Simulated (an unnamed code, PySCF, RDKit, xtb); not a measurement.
# C2H8OSSi: which of the isomers drawn lies lowest?, part 3 of 3

A sample of isomers of C2H8OSSi is drawn. Aim: find which of them has the lowest free energy at 298.15 K, then its properties. The sample is small against all isomers, and the most stable one of this formula need not be in it.

xtb, the unnamed code and PySCF; isolated molecules. The steps go on from the part before.

## Step 9: Last filter: a higher level

Single points at CCSD(T)/def2-SVP + MP2/def2-TZVPP - MP2/def2-SVP on the refined geometries decide the order.

c784a, CCSD(T)/def2-SVP:

input.yaml

```yaml
crystal:
  periodic: [false, false, false]
  atoms:
    - {symbol: C, position_ang: [0.191053, 0.933101, -0.254096]}
    - {symbol: C, position_ang: [-1.250108, -1.367900, 1.258079]}
    - {symbol: O, position_ang: [-2.695415, 0.486909, -0.287241]}
    - {symbol: S, position_ang: [-0.988454, -1.596979, -1.986344]}
    - {symbol: Si, position_ang: [-1.218835, -0.297854, -0.261880]}
    - {symbol: H, position_ang: [1.167361, 0.424893, -0.206730]}
    - {symbol: H, position_ang: [0.184141, 1.571543, -1.152917]}
    - {symbol: H, position_ang: [0.105225, 1.597031, 0.622283]}
    - {symbol: H, position_ang: [-2.029655, -2.141747, 1.176709]}
    - {symbol: H, position_ang: [-1.479122, -0.756113, 2.145989]}
    - {symbol: H, position_ang: [-0.283037, -1.868559, 1.419287]}
    - {symbol: H, position_ang: [-2.993339, 0.812849, -1.144180]}
    - {symbol: H, position_ang: [-0.334376, -0.676093, -2.728209]}
basis:
  gaussian:
    orbitals: def2-SVP
total_charge: 0
correlation:
  method: ccsd_t
  frozen_orbitals: {S: 5, C: 1, Si: 5, H: 0, O: 1}
```

Launch:

```console
$ dft run input.yaml --threads 2 --pin off --max-ram 5220MiB --events-out events.jsonl --progress --plain --runs-dir runs
```

Log, cut to the lines that bear on the results:

```text
Warning: RAYON_NUM_THREADS=2 ignored (pool sized by the plan → 2); use --threads N
Functional definition: HF
  name "HF"
[...]
1168 factors; integrals over basis functions are off by at most 1.1e-3 eV
[...]
mean field -22898.12777647 eV, -841.4906748768 hartree, gradient 1.4e-6 eV, S^2 0.000000; 0 other end points of the search recorded, 0 dependent functions left out
13 core orbitals not correlated: weight in the atoms' cores, before any rotation towards them, 1.000 or more for the frozen orbitals, at most 0.000 for the correlated occupied ones
reference -22898.12777647 eV, -841.4906748768 hartree; 16, 16 occupied and 89, 89 virtual orbitals, 1168 factors
second order -19.24113413 eV of doubles, -0.00000000 eV of singles
cycle   1  -20.30785531 eV  change    -1.1e0 eV  update   9.3e-2
[...]
cycle   8  -20.89190815 eV  change    4.1e-6 eV  update   3.1e-5
perturbative correction -0.55394804 eV, -0.0203572150 hartree
Total energy: -22919.57363266 eV, -842.2787955554 hartree
```

It took 8.7 s on 2 threads of Intel Xeon Platinum 8375C at 2.90GHz (Ice Lake), shared host; peak memory 0.63 GiB.

## Step 10: c784a at MP2/def2-TZVPP

input.yaml, as its differences from that of step 9:

```diff
@@ -18,6 +18,5 @@
   gaussian:
-    orbitals: def2-SVP
-total_charge: 0
+    orbitals: def2-TZVPP
 correlation:
-  method: ccsd_t
+  method: mp2
   frozen_orbitals: {S: 5, C: 1, Si: 5, H: 0, O: 1}
```

Launch:

```console
$ dft run input.yaml --threads 2 --pin off --max-ram 5220MiB --events-out events.jsonl --progress --plain --runs-dir runs
```

Log, cut to the lines that bear on the results:

```text
Warning: RAYON_NUM_THREADS=2 ignored (pool sized by the plan → 2); use --threads N
[... 2 set-up lines as earlier in the session ...]
[...]
1662 factors; integrals over basis functions are off by at most 1.1e-3 eV
[...]
mean field -22909.91125984 eV, -841.9237099033 hartree, gradient 1.9e-6 eV, S^2 0.000000; 0 other end points of the search recorded, 0 dependent functions left out
13 core orbitals not correlated: weight in the atoms' cores, before any rotation towards them, 1.000 or more for the frozen orbitals, at most 0.000 for the correlated occupied ones
reference -22909.91125984 eV, -841.9237099033 hartree; 16, 16 occupied and 260, 260 virtual orbitals, 1662 factors
second order -24.50279870 eV of doubles, -0.00000000 eV of singles
Total energy: -22934.41405854 eV, -842.8241711470 hartree
```

It took 7.5 s on 2 threads of Intel Xeon Platinum 8375C at 2.90GHz (Ice Lake), shared host; peak memory 0.8 GiB.

## Step 11: c389b at CCSD(T)/def2-SVP

input.yaml

```yaml
crystal:
  periodic: [false, false, false]
  atoms:
    - symbol: C
      position_ang: [1.862975, -0.678377, -0.810661]
    - symbol: C
      position_ang: [0.795713, -0.571805, 2.131023]
    - symbol: O
      position_ang: [-0.807128, -1.401024, -0.103056]
    - symbol: S
      position_ang: [-0.761268, -0.488495, 3.107302]
    - symbol: Si
      position_ang: [0.406617, -0.328718, 0.295973]
    - symbol: H
      position_ang: [1.580729, -0.563328, -1.869483]
    - symbol: H
      position_ang: [2.223629, -1.709811, -0.669648]
    - symbol: H
      position_ang: [2.697091, 0.012293, -0.607377]
    - symbol: H
      position_ang: [-0.042525, 1.095365, 0.143175]
    - symbol: H
      position_ang: [-1.468390, -1.479051, 0.601524]
    - symbol: H
      position_ang: [1.173237, -1.594985, 2.299630]
    - symbol: H
      position_ang: [1.546057, 0.121767, 2.546126]
    - symbol: H
      position_ang: [-1.112765, 0.764782, 2.735276]
basis:
  gaussian: {orbitals: def2-SVP}
correlation: {method: ccsd_t, frozen_orbitals: {S: 5, C: 1, Si: 5, H: 0, O: 1}}
```

Launch:

```console
$ dft run input.yaml --threads 2 --pin off --max-ram 5220MiB --events-out events.jsonl --progress --plain --runs-dir runs
```

Log, cut to the lines that bear on the results:

```text
Warning: RAYON_NUM_THREADS=2 ignored (pool sized by the plan → 2); use --threads N
[... 2 set-up lines as earlier in the session ...]
[...]
1166 factors; integrals over basis functions are off by at most 1.2e-3 eV
[...]
mean field -22896.84436425 eV, -841.4435103477 hartree, gradient 2.5e-6 eV, S^2 0.000000; 0 other end points of the search recorded, 0 dependent functions left out
13 core orbitals not correlated: weight in the atoms' cores, before any rotation towards them, 1.000 or more for the frozen orbitals, at most 0.000 for the correlated occupied ones
reference -22896.84436425 eV, -841.4435103477 hartree; 16, 16 occupied and 89, 89 virtual orbitals, 1166 factors
second order -19.26802982 eV of doubles, -0.00000000 eV of singles
cycle   1  -20.33973351 eV  change    -1.1e0 eV  update   9.5e-2
[...]
cycle   8  -20.96215579 eV  change    1.5e-5 eV  update   3.6e-5
perturbative correction -0.56679820 eV, -0.0208294496 hartree
Total energy: -22918.37331824 eV, -842.2346848140 hartree
```

Wall time 8.7 s (2 threads of Intel Xeon Platinum 8375C at 2.90GHz (Ice Lake), shared host); peak memory 0.62 GiB.

## Step 12: Putting it together

Energies in kcal/mol from c784a; G adds the thermal terms to the CCSD(T)/def2-SVP + MP2/def2-TZVPP - MP2/def2-SVP energy. The columns left of the relaxed level are at the tight-binding geometries.

| label | SMILES | spin | GFN2-xTB | HF/STO-3G | r2SCAN-D4/def2-SVP | r2SCAN-D4/def2-SVP, relaxed | HF/def2-SVP | MP2/def2-SVP | CCSD(T)/def2-SVP + MP2/def2-TZVPP - MP2/def2-SVP | G | share at equilibrium | T1 |
| --- | --- | --- | --- | --- | --- | --- | --- | --- | --- | --- | --- | --- |
| c784a | C[Si](C)(O)S | singlet | 0.0 | 0.0 | 0.0 | 0.0 | 0.0 | 0.0 | 0.0 | 0.0 | 100.0 % | 0.010 |
| c389b | C[Si@@H](O)CS | singlet | 15.8 | 22.7 | 27.7 | 29.9 | 29.6 | 29.0 | 29.1 | 28.5 | < 0.1 % | 0.010 |
| c913c | C[Si@@H](S)CO | singlet | 35.6 | 24.3 | 44.6 | 47.5 | 48.9 | 49.3 | 52.3 | 52.1 | < 0.1 % | 0.010 |

Lowest found: c784a, `C[Si](C)(O)S`, a singlet. Bond lengths: C1–Si5 1.872 Å, C2–Si5 1.859 Å, O3–Si5 1.672 Å, S4–Si5 2.171 Å, C1–H6 1.102 Å, C1–H7 1.103 Å, C1–H8 1.103 Å, C2–H9 1.101 Å, C2–H10 1.102 Å, C2–H11 1.101 Å, O3–H12 0.964 Å, S4–H13 1.351 Å. Some angles: C1–Si5–C2 112.8°, C1–Si5–O3 110.9°, C1–Si5–S4 108.5°, C2–Si5–O3 105.5°, C2–Si5–S4 107.9°, O3–Si5–S4 111.2°, Si5–C1–H6 111.4°, Si5–C1–H7 111.9°, Si5–C1–H8 109.9°, Si5–C2–H9 110.8°.

```xyz
13

C     0.1911    0.9331   -0.2541
C    -1.2501   -1.3679    1.2581
O    -2.6954    0.4869   -0.2872
S    -0.9885   -1.5970   -1.9863
Si   -1.2188   -0.2979   -0.2619
H     1.1674    0.4249   -0.2067
H     0.1841    1.5715   -1.1529
H     0.1052    1.5970    0.6223
H    -2.0297   -2.1417    1.1767
H    -1.4791   -0.7561    2.1460
H    -0.2830   -1.8686    1.4193
H    -2.9933    0.8128   -1.1442
H    -0.3344   -0.6761   -2.7282
```

## Step 13: Density, orbitals and dipole (PBE0/def2-SVPD)

input.yaml

```yaml
crystal:
  periodic: [false, false, false]
  atoms:
    - {symbol: C, position_ang: [0.191053, 0.933101, -0.254096]}
    - {symbol: C, position_ang: [-1.250108, -1.367900, 1.258079]}
    - {symbol: O, position_ang: [-2.695415, 0.486909, -0.287241]}
    - {symbol: S, position_ang: [-0.988454, -1.596979, -1.986344]}
    - {symbol: Si, position_ang: [-1.218835, -0.297854, -0.261880]}
    - {symbol: H, position_ang: [1.167361, 0.424893, -0.206730]}
    - {symbol: H, position_ang: [0.184141, 1.571543, -1.152917]}
    - {symbol: H, position_ang: [0.105225, 1.597031, 0.622283]}
    - {symbol: H, position_ang: [-2.029655, -2.141747, 1.176709]}
    - {symbol: H, position_ang: [-1.479122, -0.756113, 2.145989]}
    - {symbol: H, position_ang: [-0.283037, -1.868559, 1.419287]}
    - {symbol: H, position_ang: [-2.993339, 0.812849, -1.144180]}
    - {symbol: H, position_ang: [-0.334376, -0.676093, -2.728209]}
basis:
  gaussian:
    orbitals: def2-SVPD
hamiltonian:
  xc: {name: PBE0}
output: {forces: true, orbitals: {seedname: orbitals}}
```

Launch:

```console
$ dft run input.yaml --threads 2 --pin off --max-ram 5220MiB --events-out events.jsonl --progress --plain --runs-dir runs
```

Log, cut to the lines that bear on the results:

```text
Warning: RAYON_NUM_THREADS=2 ignored (pool sized by the plan → 2); use --threads N
Functional definition: PBE0
  name "PBE0"
[...]
1555 factors; their error is unknown
[...]
mean field -22947.06703156 eV, -843.2891593292 hartree, gradient 8.2e-5 eV, S^2 0.000000; 0 other end points of the search recorded, 0 dependent functions left out
[...]
reference -22947.06707844 eV, -843.2891610521 hartree; 29, 29 occupied and 149, 149 virtual orbitals, 1555 factors
[...]
Atom 8 at    -2.029655    -2.141747     1.176709 Å, force     0.038513     0.037543     0.004564 eV/Å
Atom 9 at    -1.479122    -0.756113     2.145989 Å, force     0.014481    -0.021949    -0.059795 eV/Å
Atom 10 at    -0.283037    -1.868559     1.419287 Å, force    -0.045149     0.037875    -0.028103 eV/Å
Atom 11 at    -2.993339     0.812849    -1.144180 Å, force     0.010394    -0.055567     0.224615 eV/Å
Atom 12 at    -0.334376    -0.676093    -2.728209 Å, force    -0.000088    -0.023827    -0.011877 eV/Å
Dipole moment:     0.208799     0.280450    -0.012167 e Å
```

Wall time 5.4 s (2 threads of Intel Xeon Platinum 8375C at 2.90GHz (Ice Lake), shared host).

## Step 14: Electronic excitations (TD-PBE0/def2-SVPD)

An in-house driver calls PySCF's response routines at TD-PBE0/def2-SVPD; it has no typed input.

Log:

```text
coarse grid: 11472 points
cycle   1  E = -843.0729436938  dE =  2.362e-01  |g| = 7.455e-01  |ddm| = 4.455e+00
cycle   2  E = -842.9326321205  dE =  1.403e-01  |g| = 1.127e+00  |ddm| = 2.030e+00
cycle   3  E = -843.1874437665  dE = -2.548e-01  |g| = 1.378e-01  |ddm| = 1.224e+00
cycle   4  E = -843.1918122655  dE = -4.368e-03  |g| = 2.693e-02  |ddm| = 1.909e-01
cycle   5  E = -843.1919939083  dE = -1.816e-04  |g| = 5.243e-03  |ddm| = 4.096e-02
cycle   6  E = -843.1920017299  dE = -7.822e-06  |g| = 1.551e-03  |ddm| = 1.182e-02
final grid: 100272 points
cycle   7  E = -843.2892163917  dE = -1.872e-05  |g| = 9.518e-03  |ddm| = 7.377e-02
cycle   8  E = -843.2892018899  dE =  1.450e-05  |g| = 1.230e-02  |ddm| = 2.828e-02
cycle   9  E = -843.2892394743  dE = -3.758e-05  |g| = 1.172e-03  |ddm| = 1.568e-02
cycle  10  E = -843.2892397568  dE = -2.824e-07  |g| = 1.603e-04  |ddm| = 1.482e-03
cycle  11  E = -843.2892397625  dE = -5.700e-09  |g| = 5.413e-05  |ddm| = 3.042e-04
cycle  12  E = -843.2892397633  dE = -8.536e-10  |g| = 1.175e-05  |ddm| = 1.166e-04
converged SCF energy = -843.2892397633

Static polarisability (au): isotropic 76.463, principal 70.189 75.575 83.624

Singlet excitations
state   eV       nm        f      main configurations
  1   6.0357    205.4   0.02649   H->L 0.80, H->L+1 0.17
  2   6.6609    186.1   0.05198   H->L+1 0.57, H->L+2 0.24, H->L 0.17
  3   7.1247    174.0   0.01836   H->L+2 0.66, H->L+1 0.20, H-1->L 0.08
  4   7.1913    172.4   0.03613   H-1->L 0.88
  5   7.5461    164.3   0.00139   H->L+3 0.84
  6   7.6767    161.5   0.01034   H->L+4 0.69, H-2->L 0.13, H-1->L+1 0.10
  7   7.6932    161.2   0.02340   H-2->L 0.43, H->L+4 0.20, H-1->L+1 0.20
  8   7.8914    157.1   0.03172   H-1->L+1 0.45, H-2->L 0.37, H->L+5 0.10

Triplet excitations (Tamm-Dancoff, eV): 5.6046 6.3151 6.7519
```

The roots found:

| excited state | energy (eV) | strength |
| --- | --- | --- |
| 1 | 6.036 | 0.0265 |
| 2 | 6.661 | 0.0520 |
| 3 | 7.125 | 0.0184 |
| 4 | 7.191 | 0.0361 |
| 5 | 7.546 | 0.0014 |
| 6 | 7.677 | 0.0103 |
| 7 | 7.693 | 0.0234 |
| 8 | 7.891 | 0.0317 |

## Step 15: NMR shieldings (GIAO PBE0/pcSseg-1)

An in-house driver calls PySCF's response routines at GIAO PBE0/pcSseg-1; it has no typed input.

Log:

```text
coarse grid: 11472 points
cycle   1  E = -843.3869014206  dE =  2.762e-01  |g| = 7.917e-01  |ddm| = 3.126e+00
cycle   2  E = -843.2635129640  dE =  1.234e-01  |g| = 1.140e+00  |ddm| = 1.629e+00
cycle   3  E = -843.5091274751  dE = -2.456e-01  |g| = 1.372e-01  |ddm| = 1.118e+00
cycle   4  E = -843.5132530655  dE = -4.126e-03  |g| = 2.809e-02  |ddm| = 1.419e-01
cycle   5  E = -843.5134191129  dE = -1.660e-04  |g| = 5.329e-03  |ddm| = 2.252e-02
cycle   6  E = -843.5134260680  dE = -6.955e-06  |g| = 2.484e-03  |ddm| = 9.407e-03
final grid: 100272 points
cycle   7  E = -843.5537091469  dE = -1.544e-05  |g| = 1.082e-02  |ddm| = 2.371e-02
cycle   8  E = -843.5536920301  dE =  1.712e-05  |g| = 1.390e-02  |ddm| = 2.207e-02
cycle   9  E = -843.5537360882  dE = -4.406e-05  |g| = 1.307e-03  |ddm| = 1.250e-02
cycle  10  E = -843.5537363992  dE = -3.110e-07  |g| = 1.564e-04  |ddm| = 1.127e-03
cycle  11  E = -843.5537364043  dE = -5.088e-09  |g| = 4.971e-05  |ddm| = 2.204e-04
cycle  12  E = -843.5537364049  dE = -6.191e-10  |g| = 1.243e-05  |ddm| = 6.511e-05
converged SCF energy = -843.5537364049

GIAO shielding tensors (ppm)
atom      isotropic    diamagn.    paramagn.     s11        s22        s33       span
  0 C      177.720     258.310     -80.590    168.383    173.989    190.790     22.407
  1 C      183.309     255.097     -71.788    173.535    185.021    191.371     17.836
  2 O      260.149     386.530    -126.381    230.136    261.183    289.129     58.993
  3 S      672.318    1058.303    -385.985    586.920    637.719    792.315    205.395
  4 Si     324.385     878.873    -554.488    302.265    316.589    354.301     52.036
  5 H       31.050      33.459      -2.409     27.276     28.898     36.975      9.700
  6 H       31.151      32.128      -0.976     27.271     29.173     37.010      9.739
  7 H       30.792      32.186      -1.394     26.436     28.112     37.828     11.392
  8 H       30.686      28.122       2.564     26.305     28.466     37.286     10.981
  9 H       30.796      30.176       0.620     26.427     28.080     37.881     11.453
 10 H       31.204      31.611      -0.407     27.054     28.885     37.672     10.618
 11 H       30.079      29.967       0.112     22.568     25.758     41.912     19.344
 12 H       30.737      31.551      -0.814     23.527     28.301     40.384     16.858
```

Isotropic shieldings, averaged over atoms that the bond graph makes equivalent (absolute, not shifts):

| atoms | shielding (ppm) |
| --- | --- |
| C1, C2 | 180.5 |
| O3 | 260.1 |
| S4 | 672.3 |
| Si5 | 324.4 |
| H6, H7, H8, H9, H10, H11 | 30.95 |
| H12 | 30.08 |
| H13 | 30.74 |

## Step 16: The cation at the same geometry (PBE0/def2-SVPD)

input.yaml

```yaml
crystal:
  periodic: [false, false, false]
  atoms:
    - symbol: C
      position_ang: [0.191053, 0.933101, -0.254096]
    - symbol: C
      position_ang: [-1.250108, -1.367900, 1.258079]
    - symbol: O
      position_ang: [-2.695415, 0.486909, -0.287241]
    - symbol: S
      position_ang: [-0.988454, -1.596979, -1.986344]
    - symbol: Si
      position_ang: [-1.218835, -0.297854, -0.261880]
    - symbol: H
      position_ang: [1.167361, 0.424893, -0.206730]
    - symbol: H
      position_ang: [0.184141, 1.571543, -1.152917]
    - symbol: H
      position_ang: [0.105225, 1.597031, 0.622283]
    - symbol: H
      position_ang: [-2.029655, -2.141747, 1.176709]
    - symbol: H
      position_ang: [-1.479122, -0.756113, 2.145989]
    - symbol: H
      position_ang: [-0.283037, -1.868559, 1.419287]
    - symbol: H
      position_ang: [-2.993339, 0.812849, -1.144180]
    - symbol: H
      position_ang: [-0.334376, -0.676093, -2.728209]
basis:
  gaussian: {orbitals: def2-SVPD}
total_charge: 1
magnetization: {spin_polarized: true, initial_magnetization: 1}
hamiltonian: {xc: {name: PBE0}}
```

Launch:

```console
$ dft run input.yaml --threads 2 --pin off --max-ram 5220MiB --events-out events.jsonl --progress --plain --runs-dir runs
```

Log, cut to the lines that bear on the results:

```text
Warning: RAYON_NUM_THREADS=2 ignored (pool sized by the plan → 2); use --threads N
[... 2 set-up lines as earlier in the session ...]
[...]
1555 factors; their error is unknown
[...]
mean field -22937.47510663 eV, -842.9366625896 hartree, gradient 1.2e-5 eV, S^2 0.755435; 5 other end points of the search recorded, 0 dependent functions left out
reference -22937.47515644 eV, -842.9366644202 hartree; 29, 28 occupied and 149, 150 virtual orbitals, 1555 factors
Total energy: -22937.47515644 eV, -842.9366644202 hartree
```

Wall time 14 s (2 threads of Intel Xeon Platinum 8375C at 2.90GHz (Ice Lake), shared host); peak memory 0.68 GiB.

Difference from the parent: 9.59 eV.

## Step 17: The anion at the same geometry (PBE0/def2-SVPD)

input.yaml

```yaml
crystal:
  periodic: [false, false, false]
  atoms:
    - {symbol: C, position_ang: [0.191053, 0.933101, -0.254096]}
    - {symbol: C, position_ang: [-1.250108, -1.367900, 1.258079]}
    - {symbol: O, position_ang: [-2.695415, 0.486909, -0.287241]}
    - {symbol: S, position_ang: [-0.988454, -1.596979, -1.986344]}
    - {symbol: Si, position_ang: [-1.218835, -0.297854, -0.261880]}
    - {symbol: H, position_ang: [1.167361, 0.424893, -0.206730]}
    - {symbol: H, position_ang: [0.184141, 1.571543, -1.152917]}
    - {symbol: H, position_ang: [0.105225, 1.597031, 0.622283]}
    - {symbol: H, position_ang: [-2.029655, -2.141747, 1.176709]}
    - {symbol: H, position_ang: [-1.479122, -0.756113, 2.145989]}
    - {symbol: H, position_ang: [-0.283037, -1.868559, 1.419287]}
    - {symbol: H, position_ang: [-2.993339, 0.812849, -1.144180]}
    - {symbol: H, position_ang: [-0.334376, -0.676093, -2.728209]}
basis:
  gaussian: {orbitals: def2-SVPD}
total_charge: -1
magnetization: {spin_polarized: true, initial_magnetization: 1}
hamiltonian: {xc: pbe0}
scf: {lower_state_search: "off"}
```

Launch:

```console
$ dft run input.yaml --threads 2 --pin off --max-ram 5220MiB --events-out events.jsonl --progress --plain --runs-dir runs
```

Log, cut to the lines that bear on the results:

```text
Warning: RAYON_NUM_THREADS=2 ignored (pool sized by the plan → 2); use --threads N
[... 2 set-up lines as earlier in the session ...]
[...]
1555 factors; their error is unknown
[...]
mean field -22945.94642361 eV, -843.2479777465 hartree, gradient 3.3e-6 eV, S^2 0.750490; 0 other end points of the search recorded, 0 dependent functions left out
reference -22945.94646618 eV, -843.2479793110 hartree; 30, 29 occupied and 148, 149 virtual orbitals, 1555 factors
Total energy: -22945.94646618 eV, -843.2479793110 hartree
Checks for a lower state left out: stability, starts, cluster_reference, orbital_swaps, neighbouring_geometries, increment
```

Wall time 6.6 s (2 threads of Intel Xeon Platinum 8375C at 2.90GHz (Ice Lake), shared host); peak memory 0.6 GiB.

Parent less the species with the added electron: -1.12 eV. The extra electron isn't bound at this geometry, so the number measures the basis, not the molecule.

## Step 18: The triplet at the same geometry (PBE0/def2-SVPD)

input.yaml, as its differences from that of step 17:

```diff
@@ -17,6 +17,8 @@
 basis:
-  gaussian: {orbitals: def2-SVPD}
-total_charge: -1
-magnetization: {spin_polarized: true, initial_magnetization: 1}
-hamiltonian: {xc: pbe0}
-scf: {lower_state_search: "off"}
+  gaussian:
+    orbitals: def2-SVPD
+magnetization:
+  spin_polarized: true
+  initial_magnetization: 2
+hamiltonian:
+  xc: {name: PBE0}
```

Launch:

```console
$ dft run input.yaml --threads 2 --pin off --max-ram 5220MiB --events-out events.jsonl --progress --plain --runs-dir runs
```

Log, cut to the lines that bear on the results:

```text
Warning: RAYON_NUM_THREADS=2 ignored (pool sized by the plan → 2); use --threads N
[... 2 set-up lines as earlier in the session ...]
[...]
1555 factors; their error is unknown
[...]
mean field -22941.43595456 eV, -843.0822210662 hartree, gradient 5.6e-5 eV, S^2 2.005613; 4 other end points of the search recorded, 0 dependent functions left out
reference -22941.43600243 eV, -843.0822228255 hartree; 30, 28 occupied and 148, 150 virtual orbitals, 1555 factors
Total energy: -22941.43600243 eV, -843.0822228255 hartree
```

It took 12 s on 2 threads of Intel Xeon Platinum 8375C at 2.90GHz (Ice Lake), shared host; peak memory 0.67 GiB.

It lies 5.63 eV above the singlet.

## Step 19: What came out

This closing draws on all 3 parts.

| quantity | value |
| --- | --- |
| lowest structure found | C[Si](C)(O)S, singlet |
| next finalist | C[Si@@H](O)CS, singlet, 28.5 kcal/mol higher in G |
| share at equilibrium, among the finalists | 100.0 % |
| funnel | 17 starts, 16 minima at GFN2-xTB, 7 screening runs, 3 relaxed, 3 ranked |
| dipole moment (PBE0/def2-SVPD) | 1.68 D |
| HOMO energy (PBE0/def2-SVPD) | -7.40 eV |
| LUMO energy (PBE0/def2-SVPD) | -0.01 eV |
| HOMO–LUMO gap (PBE0/def2-SVPD) | 7.39 eV |
| lowest excitation (TD-PBE0/def2-SVPD) | 6.04 eV (f = 0.026) |
| strongest of the states computed, same level | 6.66 eV (f = 0.052) |
| lowest triplet excitation, same level, Tamm-Dancoff | 5.60 eV |
| vertical ionisation energy | 9.59 eV |
| vertical electron affinity | -1.12 eV (unbound: the value depends on the basis) |
| vertical triplet less singlet | +5.63 eV |

In words: `C[Si](C)(O)S` comes out lowest. Among the finalists first place is clear (28.5 kcal/mol); structures outside the list aren't covered. GFN2-xTB, HF/STO-3G, r2SCAN-D4/def2-SVP, r2SCAN-D4/def2-SVP, relaxed, HF/def2-SVP and MP2/def2-SVP already put its bonding pattern lowest among the structures in one piece. 4 minima inside the window were never screened. The search is not exhaustive (a finite list of starts, one conformer a finalist), so a lower isomer can't be ruled out. Only 5 drawn patterns were tried, so whole families of isomers are missing, and the result ranks this sample alone.
